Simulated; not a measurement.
# ThPdSi (BaPtSb type): from the first guess to the electronic structure, part 2 of 4

What volume does ThPdSi (BaPtSb type) take, and is it a metal or an insulator at this level? The pressure is brought towards zero step by step, and the electronic structure follows. This structure was made by substitution into a known type, so it needn't be the compound's stable form.

DFT LDA, scalar-relativistic, plane waves, PAW. Earlier steps stand in the parts before.

**5. Next volume: 22.906 Å³/atom, shape and atoms relaxed (LDA, 6×6×4 mesh)**

The input, input.yaml:

```yaml
crystal:
  lattice:
    - [4.3050456761, 0.0, 0.0]
    - [-2.1525228381, 3.72827892, 0.0]
    - [0.0, 0.0, 4.2813998353]
  atoms:
    - { symbol: Th, position: [0.0, 0.0, 0.0] }
    - { symbol: Pd, position: [0.6666666667, 0.3333333333, 0.5] }
    - { symbol: Si, position: [0.3333333333, 0.6666666667, 0.5] }
basis:
  ecutwfc: 420
  ecutrho_ratio: 4
kpoints:
  mp_grid: { grid: [6, 6, 4] }
hamiltonian:
  xc: lda
scf:
  occupations: { method: gaussian, width: 0.05 }
output:
  forces: true
  stress: true
  eigenvalues: true
relax:
  f_tol: 0.04
  max_steps: 40
  cell: { stress_tol: 0.4, fix: [volume] }
```

The run is started by

```console
$ dft run input.yaml --threads 4 --pin off --max-ram 4096MiB --backend cpu --events-out ev --progress --plain --runs-dir out
```

What it wrote:

```text
Warning: RAYON_NUM_THREADS=4 ignored (pool sized by the plan → 4); use --threads N
Engine: dft, aarch64-unknown-linux-gnu
Pseudopotentials: kind: paw
Pseudopotential: Th, paw, valence charge 12, recommended cutoff 420 eV (normal), Th.paw
Pseudopotential: Pd, paw, valence charge 18, recommended cutoff 420 eV (normal), Pd.paw
Pseudopotential: Si, paw, valence charge 4, recommended cutoff 420 eV (normal), Si.paw
Functional definition: SPW92
  exchange = slater_x
  correlation = pw_c
Crystal: 3 atoms, lattice volume = 68.718 Å³
Basis set: ecut = 420 eV, 1317 PW (Γ)
Bands: 21, of which v1, the nominal top of the filled ones, is band 17 counted from 1 (16 counted from 0)
Symmetry: 12 space group operations
Space group: P-6m2 (ITA 187), of the structure as read, at distance tolerance 4.1e-5 Å
k-points: 21 of 144 (time reversal used)
Non-local potential: Th, projectors of the file, l = 0: 3, l = 1: 2, l = 2: 2, l = 3: 3
Non-local potential: Pd, projectors of the file, l = 0: 2, l = 1: 2, l = 2: 2, l = 3: 1
Non-local potential: Si, projectors of the file, l = 0: 2, l = 1: 2, l = 2: 2
PAW form: soft (Blöchl's): semilocal exchange-correlation on the pseudo side does not see the compensation charge
PAW frozen core: Th, regenerated for the run's functional, and the local potential with it (the file was generated under x = pbe(κ = 0.804, μ = 0.2195149727645171), c = pbe(β = 0.06672455060314922))
PAW frozen core: Pd, regenerated for the run's functional, and the local potential with it (the file was generated under x = pbe(κ = 0.804, μ = 0.2195149727645171), c = pbe(β = 0.06672455060314922))
PAW frozen core: Si, regenerated for the run's functional, and the local potential with it (the file was generated under x = pbe(κ = 0.804, μ = 0.2195149727645171), c = pbe(β = 0.06672455060314922))
PAW one-centre angular grid: Th, 590 points (default); XC on 64 Gauss nodes
PAW one-centre angular grid: Pd, 590 points (default); XC on 64 Gauss nodes
PAW one-centre angular grid: Si, 110 points (default); XC on 64 Gauss nodes
Initial density: superposition of atomic densities (neutral atoms: chi_scale 0, normalization atom), corrected by the library's trained network
Initial wavefunctions: pseudopotential atomic-orbital guess
Functional: x = slater, c = lda
SCF iter   1: F=—  HF=-20328.122357 eV  |F-HF|=—  |Δ(HF+E_count)|=         —  Δρ=7.61e-3  dr2=3.83e-2  ethr=1.77e-3  ⟨swp⟩=4.8  Hψ=1882  notcnv=0
preconditioner: auto → Kerker (q_TF=auto, 2.426 Å⁻¹)  [metal: Δε(μ)=0.047 eV  Ē_g=8.238 eV  σ=0.050 eV  W_gap=0.46  n_scr=20 (ndim 8)  ℏωp=21.9 eV  f_vac=0.000  D(μ)=3.18/eV (n_scr^D=20)]
SCF iter   2: F=—  HF=-20328.117198 eV  |F-HF|=—  |Δ(HF+E_count)|=   5.16e-3  Δρ=3.43e-3  dr2=6.32e-3  ethr=1.13e-4  ⟨swp⟩=2.4  Hψ=865  notcnv=0  defer=5
SCF iter   3: F=—  HF=-20328.116353 eV  |F-HF|=—  |Δ(HF+E_count)|=   8.46e-4  Δρ=1.82e-3  dr2=1.21e-3  ethr=1.86e-5  ⟨swp⟩=2.0  Hψ=586  notcnv=0  defer=5
SCF iter   4: F=—  HF=-20328.116142 eV  |F-HF|=—  |Δ(HF+E_count)|=   2.11e-4  Δρ=2.94e-4  dr2=5.65e-5  ethr=3.55e-6  ⟨swp⟩=2.0  Hψ=615  notcnv=0  defer=5
SCF iter   5: F=—  HF=-20328.116133 eV  |F-HF|=—  |Δ(HF+E_count)|=   8.98e-6  Δρ=6.74e-5  dr2=3.79e-6  ethr=1.66e-7  ⟨swp⟩=2.0  Hψ=617  notcnv=0  defer=5
SCF iter   6: F=—  HF=-20328.116132 eV  |F-HF|=—  |Δ(HF+E_count)|=   7.09e-7  Δρ=1.05e-5  dr2=1.31e-7  ethr=1.11e-8  ⟨swp⟩=2.0  Hψ=578  notcnv=0  defer=5
SCF iter   7: F=-20328.116132 eV  HF=-20328.116132 eV  |F-HF|=1.63e-9  |Δ(HF+E_count)|=   2.93e-8  Δρ=2.11e-6  dr2=4.72e-9  ethr=2.94e-10  ⟨swp⟩=5.7  Hψ=1833  notcnv=0
SCF 1 converged in 7 iterations: F = -20328.116132 eV  dr2 = 4.72e-9
relax step   1: F+E_penalty+E_count = -20328.11613208 eV  Δ(F+E_penalty+E_count) = +0.000e0 eV  max|allowed force component| = 4.626e-17 eV/Å  Δτ_max = 0.0000 Å  P = -12.464 GPa  Ω = 68.718 Å³  fix = [volume]  reactions: volume -12.464 GPa  (7 SCF iters, dr2 threshold 1.00e-7 eV, accepted)
[... 11 lines left out ...]
relax step   2: F+E_penalty+E_count = -20328.11779259 eV  Δ(F+E_penalty+E_count) = -1.661e-3 eV  max|allowed force component| = 2.313e-16 eV/Å  Δτ_max = 0.0000 Å  P = -12.668 GPa  Ω = 68.718 Å³  energy of the carried Pulay correction = -1.373e-6 eV  fix = [volume]  reactions: volume -12.668 GPa  (5 SCF iters, dr2 threshold 3.00e-7 eV, accepted)
[... 8 lines left out ...]
relax step   3: F+E_penalty+E_count = -20328.11780496 eV  Δ(F+E_penalty+E_count) = -1.237e-5 eV  max|allowed force component| = 2.251e-16 eV/Å  Δτ_max = 0.0000 Å  P = -12.668 GPa  Ω = 68.718 Å³  fix = [volume]  reactions: volume -12.668 GPa  stress off target by 3.83e-1 GPa on what of the cell is left free  SCF on the basis re-selected at this cell (its energy is not comparable with the rows above)  (4 SCF iters)
basis re-selected at this cell: Δ(F+E_penalty+E_count) = -1.237e-5 eV, ΔP = +0.000 GPa vs the last step (what re-selecting the basis moved, of the pressure what is left beyond the Pulay correction that the steps carried, after the strain that the cell walked since its last selection, with what the two solves' SCF thresholds leave and, on support functions, any second-order correction that the steps lacked; it is no measure of the basis error at this ecutwfc). This SCF's stress stands 3.83e-1 GPa from its target on what of the cell is left free (relax.cell.stress_tol is 4.00e-1 GPa) and its largest allowed force component is 2.25e-16 eV/Å (relax.f_tol is 4.00e-2 eV/Å): within both
SCF converged after 4 iterations
Free energy (F): -20328.117805 eV
Harris-Foulkes:  -20328.117805 eV  (|F-HF|=7.99e-9)
Internal energy: -20328.113638 eV  (E = F + TS)
E sigma→0 (E₀):  -20328.115721 eV
Entropy (-TS):   -0.004167 eV (-1.389 meV/atom)
Fermi energy:    13.205881 eV
--- Per-component energies (eV) ---
  E_band       = -267.773834
  E_kinetic    = 775.090896
  E_local      = -3222.067050  (includes V_loc(G=0)·N_el)
  E_nonlocal   = 407.432199
  E_hartree    = 1295.369745
  E_xc         = -608.150731
  E_vxc        = -436.517565  (∫ρ·V_xc dr)
  E_paw        = -15797.621828  (= ΣΔE_a)
  E_vpaw       = -382.452160  (= ΣTr[D̂ρ^β])
  E_aug_tail   = 0.000206  (compensation charges beyond the density's cutoff)
  E_ewald      = -3179.173019
  E_core_change = 1.005944  (= ΣΔE_core)
  E_smearing   = -0.004167  (= −TS)
  E_closure    = 0.000000  (closes the sum)
  Σ components = -20328.117805   (vs F -20328.117805, Δ=0.00e0)
--- Forces (eV/Å), atoms counted from 1 ---
  atom   1  Th     0.00000000    -0.00000000     0.00000000
  atom   2  Pd    -0.00000000     0.00000000    -0.00000000
  atom   3  Si     0.00000000    -0.00000000     0.00000000
  max |Σ_I F_I| component: 2.13e-16 eV/Å
--- Stress (GPa, compression-positive) ---
      -12.860040       0.000000      -0.000000
        0.000000     -12.860040       0.000000
       -0.000000       0.000000     -12.285114
  P = ⅓ Tr σ = -12.6684 GPa (-126.684 kbar)
--- Band table (eV; the first three rows and the last of 21) ---
  k-point 0: bands = ["-71.4641", "-37.2768", "-37.2768", "-37.1676", "-26.6777", "-4.3295", "-4.2607", "-4.2607", "4.3031", "8.9245", "8.9245", "9.2576", "10.0114", "10.0114", "13.0261", "13.1109", "13.1606", "13.1606", "14.6762", "15.1292", "15.1292"]
  k-point 1: bands = ["-71.4641", "-37.2768", "-37.2768", "-37.1681", "-26.6729", "-4.5333", "-4.2447", "-4.2447", "4.9409", "8.7910", "8.7910", "9.3841", "9.9498", "9.9498", "11.5066", "13.4861", "13.4861", "13.8734", "14.6081", "15.0477", "15.0477"]
  k-point 2: bands = ["-71.4641", "-37.2767", "-37.2767", "-37.1685", "-26.6681", "-4.7226", "-4.2286", "-4.2286", "5.7517", "8.6919", "8.6919", "9.1300", "9.8271", "9.8271", "10.6847", "14.0172", "14.0172", "14.2430", "14.9535", "15.1060", "15.1060"]
  k-point 20: bands = ["-71.4641", "-37.2776", "-37.2775", "-37.1683", "-26.6558", "-4.5863", "-4.4907", "-4.4569", "5.7911", "8.7595", "9.7251", "9.7777", "9.8355", "10.5391", "10.6439", "12.1566", "12.2095", "13.3986", "14.8985", "14.9496", "15.0744"]
--- Relaxed structure (2 steps of the walk, 2 accepted, 1 SCFs on fresh bases) ---
  F+E_penalty+E_count = -20328.11780496 eV   max|allowed force component| = 2.251e-16 eV/Å   (the final SCF, on the basis selected at the relaxed cell)
  cell:  # Å, volume = 68.7182 Å³
    - [4.326352286691109, 2.9010323605029453e-11, 0.0]
    - [-2.1631761433706784, 3.7467309859808924, 0.0]
    - [0.0, 0.0, 4.239333223255186]
  atoms:
    - { symbol: Th, position: [1.7154541020958201e-34, 1.4923233310892713e-34, 0.0] }
    - { symbol: Pd, position: [0.6666666666666666, 0.33333333333333326, 0.5] }
    - { symbol: Si, position: [0.3333333333333333, 0.6666666666666666, 0.5] }
```

Wall time 6 s (4 threads of Arm Neoverse N1, shared host); peak memory 0.42 GiB.

Relaxation path:

| step | energy from step 1 (meV/atom) | largest force component (eV/Å) | pressure (GPa) | volume (Å³/atom) |
| --- | --- | --- | --- | --- |
| 1 | 0.0 | 0.000 | -12.46 | 22.906 |
| 2 | -0.6 | 0.000 | -12.67 | 22.906 |
| 3 | -0.6 | 0.000 | -12.67 | 22.906 |

Step 1 is the start. Step 3 repeats the geometry before it on a plane-wave basis chosen anew for the final cell, which leaves the energy as it was. The run keeps the 12 symmetry operations that it found, so it can't reach a distortion that breaks them.

Read off: volume 22.906 Å³/atom, pressure -12.67 GPa, metallic.

**6. Stepping to 21.761 Å³/atom, shape and atoms relaxed (LDA, 6×6×4 mesh)**

input.yaml, as its differences from that of step 5:

```diff
@@ -2,5 +2,5 @@
   lattice:
-    - [4.3050456761, 0.0, 0.0]
-    - [-2.1525228381, 3.72827892, 0.0]
-    - [0.0, 0.0, 4.2813998353]
+    - [4.2530101132, 0.0, 0.0]
+    - [-2.1265050566, 3.6832148005, 0.0]
+    - [0.0, 0.0, 4.1674662341]
   atoms:
```

The run is started by

```console
$ dft run input.yaml --threads 4 --pin off --max-ram 4096MiB --backend cpu --events-out ev --progress --plain --runs-dir out
```

What it wrote:

```text
Warning: RAYON_NUM_THREADS=4 ignored (pool sized by the plan → 4); use --threads N
[... 8 set-up lines as earlier in the session ...]
Crystal: 3 atoms, lattice volume = 65.282 Å³
Basis set: ecut = 420 eV, 1255 PW (Γ)
Bands: 21, of which v1, the nominal top of the filled ones, is band 17 counted from 1 (16 counted from 0)
[... 1 set-up line as earlier in the session ...]
Space group: P-6m2 (ITA 187), of the structure as read, at distance tolerance 4.0e-5 Å
k-points: 21 of 144 (time reversal used)
[... 13 set-up lines as earlier in the session ...]
SCF iter   1: F=—  HF=-20328.347201 eV  |F-HF|=—  |Δ(HF+E_count)|=         —  Δρ=8.10e-3  dr2=4.24e-2  ethr=1.77e-3  ⟨swp⟩=4.9  Hψ=1888  notcnv=0
preconditioner: auto → Kerker (q_TF=auto, 2.447 Å⁻¹)  [metal: Δε(μ)=0.059 eV  Ē_g=8.405 eV  σ=0.050 eV  W_gap=0.49  n_scr=20 (ndim 8)  ℏωp=22.5 eV  f_vac=0.000  D(μ)=3.61/eV (n_scr^D=28)]
SCF iter   2: F=—  HF=-20328.341011 eV  |F-HF|=—  |Δ(HF+E_count)|=   6.19e-3  Δρ=3.60e-3  dr2=6.44e-3  ethr=1.25e-4  ⟨swp⟩=2.3  Hψ=859  notcnv=0  defer=5
SCF iter   3: F=—  HF=-20328.340096 eV  |F-HF|=—  |Δ(HF+E_count)|=   9.15e-4  Δρ=1.90e-3  dr2=1.36e-3  ethr=1.89e-5  ⟨swp⟩=2.0  Hψ=564  notcnv=0  defer=5
SCF iter   4: F=—  HF=-20328.339803 eV  |F-HF|=—  |Δ(HF+E_count)|=   2.93e-4  Δρ=3.48e-4  dr2=6.95e-5  ethr=4.00e-6  ⟨swp⟩=2.0  Hψ=614  notcnv=0  defer=5
SCF iter   5: F=—  HF=-20328.339785 eV  |F-HF|=—  |Δ(HF+E_count)|=   1.84e-5  Δρ=6.08e-5  dr2=2.75e-6  ethr=2.04e-7  ⟨swp⟩=2.0  Hψ=616  notcnv=0  defer=5
SCF iter   6: F=-20328.339784 eV  HF=-20328.339784 eV  |F-HF|=4.82e-8  |Δ(HF+E_count)|=   4.27e-7  Δρ=1.01e-5  dr2=9.65e-8  ethr=2.94e-10  ⟨swp⟩=5.3  Hψ=2272  notcnv=0
SCF 1 converged in 6 iterations: F = -20328.339784 eV  dr2 = 9.65e-8
relax step   1: F+E_penalty+E_count = -20328.33978408 eV  Δ(F+E_penalty+E_count) = +0.000e0 eV  max|allowed force component| = 1.065e-16 eV/Å  Δτ_max = 0.0000 Å  P = -7.788 GPa  Ω = 65.282 Å³  fix = [volume]  reactions: volume -7.788 GPa  (6 SCF iters, dr2 threshold 1.00e-7 eV, accepted)
[... 10 lines left out ...]
relax step   2: F+E_penalty+E_count = -20328.34046873 eV  Δ(F+E_penalty+E_count) = -6.847e-4 eV  max|allowed force component| = 1.096e-16 eV/Å  Δτ_max = 0.0000 Å  P = -7.934 GPa  Ω = 65.282 Å³  energy of the carried Pulay correction = +2.581e-6 eV  fix = [volume]  reactions: volume -7.934 GPa  (5 SCF iters, dr2 threshold 3.00e-7 eV, accepted)
[... 8 lines left out ...]
relax step   3: F+E_penalty+E_count = -20328.34046007 eV  Δ(F+E_penalty+E_count) = +8.655e-6 eV  max|allowed force component| = 1.157e-16 eV/Å  Δτ_max = 0.0000 Å  P = -7.934 GPa  Ω = 65.282 Å³  fix = [volume]  reactions: volume -7.934 GPa  stress off target by 4.31e-2 GPa on what of the cell is left free  SCF on the basis re-selected at this cell (its energy is not comparable with the rows above)  (4 SCF iters)
basis re-selected at this cell: Δ(F+E_penalty+E_count) = +8.655e-6 eV, ΔP = +0.001 GPa vs the last step (what re-selecting the basis moved, of the pressure what is left beyond the Pulay correction that the steps carried, after the strain that the cell walked since its last selection, with what the two solves' SCF thresholds leave and, on support functions, any second-order correction that the steps lacked; it is no measure of the basis error at this ecutwfc). This SCF's stress stands 4.31e-2 GPa from its target on what of the cell is left free (relax.cell.stress_tol is 4.00e-1 GPa) and its largest allowed force component is 1.16e-16 eV/Å (relax.f_tol is 4.00e-2 eV/Å): within both
SCF converged after 4 iterations
Free energy (F): -20328.340460 eV
Harris-Foulkes:  -20328.340460 eV  (|F-HF|=2.26e-10)
Internal energy: -20328.334775 eV  (E = F + TS)
E sigma→0 (E₀):  -20328.337617 eV
Entropy (-TS):   -0.005685 eV (-1.895 meV/atom)
Fermi energy:    14.035683 eV
--- Per-component energies (eV) ---
  E_band       = -241.061814
  E_kinetic    = 778.846818
  E_local      = -3141.025084  (includes V_loc(G=0)·N_el)
  E_nonlocal   = 407.735915
  E_hartree    = 1267.376906
  E_xc         = -609.907916
  E_vxc        = -438.783472  (∫ρ·V_xc dr)
  E_paw        = -15797.782216  (= ΣΔE_a)
  E_vpaw       = -382.590364  (= ΣTr[D̂ρ^β])
  E_aug_tail   = 0.000195  (compensation charges beyond the density's cutoff)
  E_ewald      = -3234.585337
  E_core_change = 1.005944  (= ΣΔE_core)
  E_smearing   = -0.005685  (= −TS)
  E_closure    = 0.000000  (closes the sum)
  Σ components = -20328.340460   (vs F -20328.340460, Δ=0.00e0)
--- Forces (eV/Å), atoms counted from 1 ---
  atom   1  Th    -0.00000000    -0.00000000     0.00000000
  atom   2  Pd    -0.00000000     0.00000000     0.00000000
  atom   3  Si     0.00000000    -0.00000000     0.00000000
  max |Σ_I F_I| component: 9.69e-17 eV/Å
--- Stress (GPa, compression-positive) ---
       -7.912046      -0.000000       0.000000
       -0.000000      -7.912046       0.000000
        0.000000       0.000000      -7.976760
  P = ⅓ Tr σ = -7.9336 GPa (-79.336 kbar)
--- Band table (eV; the first three rows and the last of 21) ---
  k-point 0: bands = ["-70.7490", "-36.5672", "-36.5672", "-36.4571", "-25.6236", "-3.3111", "-3.2397", "-3.2397", "4.9354", "9.5565", "9.5565", "9.8702", "10.6763", "10.6763", "13.8185", "13.9645", "13.9645", "14.0260", "15.6662", "16.1421", "16.1421"]
  k-point 1: bands = ["-70.7489", "-36.5671", "-36.5671", "-36.4578", "-25.6168", "-3.5737", "-3.2188", "-3.2188", "5.6563", "9.4011", "9.4011", "10.0441", "10.6114", "10.6114", "12.3478", "14.3079", "14.3079", "14.7486", "15.5601", "16.0158", "16.0158"]
  k-point 2: bands = ["-70.7489", "-36.5671", "-36.5671", "-36.4585", "-25.6101", "-3.8130", "-3.1976", "-3.1976", "6.5706", "9.2874", "9.2874", "9.8468", "10.4733", "10.4733", "11.4258", "14.8915", "14.8915", "15.1413", "15.9564", "16.0395", "16.0395"]
  k-point 20: bands = ["-70.7489", "-36.5682", "-36.5680", "-36.4581", "-25.5946", "-3.6403", "-3.5142", "-3.4682", "6.4781", "9.3953", "10.3872", "10.5039", "10.5130", "11.2485", "11.3798", "12.9470", "13.1542", "14.2634", "15.8953", "15.9223", "16.0786"]
--- Relaxed structure (2 steps of the walk, 2 accepted, 1 SCFs on fresh bases) ---
  F+E_penalty+E_count = -20328.34046007 eV   max|allowed force component| = 1.157e-16 eV/Å   (the final SCF, on the basis selected at the relaxed cell)
  cell:  # Å, volume = 65.2823 Å³
    - [4.262815359640299, -2.169870292107457e-33, 0.0]
    - [-2.1314076798201493, 3.6917063930909966, 0.0]
    - [0.0, 0.0, 4.148316430963293]
  atoms:
    - { symbol: Th, position: [2.4796487718095236e-35, 6.971916468566183e-35, 0.0] }
    - { symbol: Pd, position: [0.6666666666666666, 0.33333333333333326, 0.5] }
    - { symbol: Si, position: [0.33333333333333326, 0.6666666666666665, 0.5] }
```

It took 5.4 s on 4 threads of Arm Neoverse N1, shared host; peak memory 0.41 GiB.

How the relaxation went:

| step | energy from step 1 (meV/atom) | largest force component (eV/Å) | pressure (GPa) | volume (Å³/atom) |
| --- | --- | --- | --- | --- |
| 1 | 0.0 | 0.000 | -7.79 | 21.761 |
| 2 | -0.2 | 0.000 | -7.93 | 21.761 |
| 3 | -0.2 | 0.000 | -7.93 | 21.761 |

Step 1 is the start. Step 3 repeats the geometry before it on a plane-wave basis chosen anew for the final cell, which leaves the energy as it was. The run keeps the 12 symmetry operations that it found, so it can't reach a distortion that breaks them.

Result: volume 21.761 Å³/atom, pressure -7.93 GPa, metallic.

(Continued in part 3 of 4.)
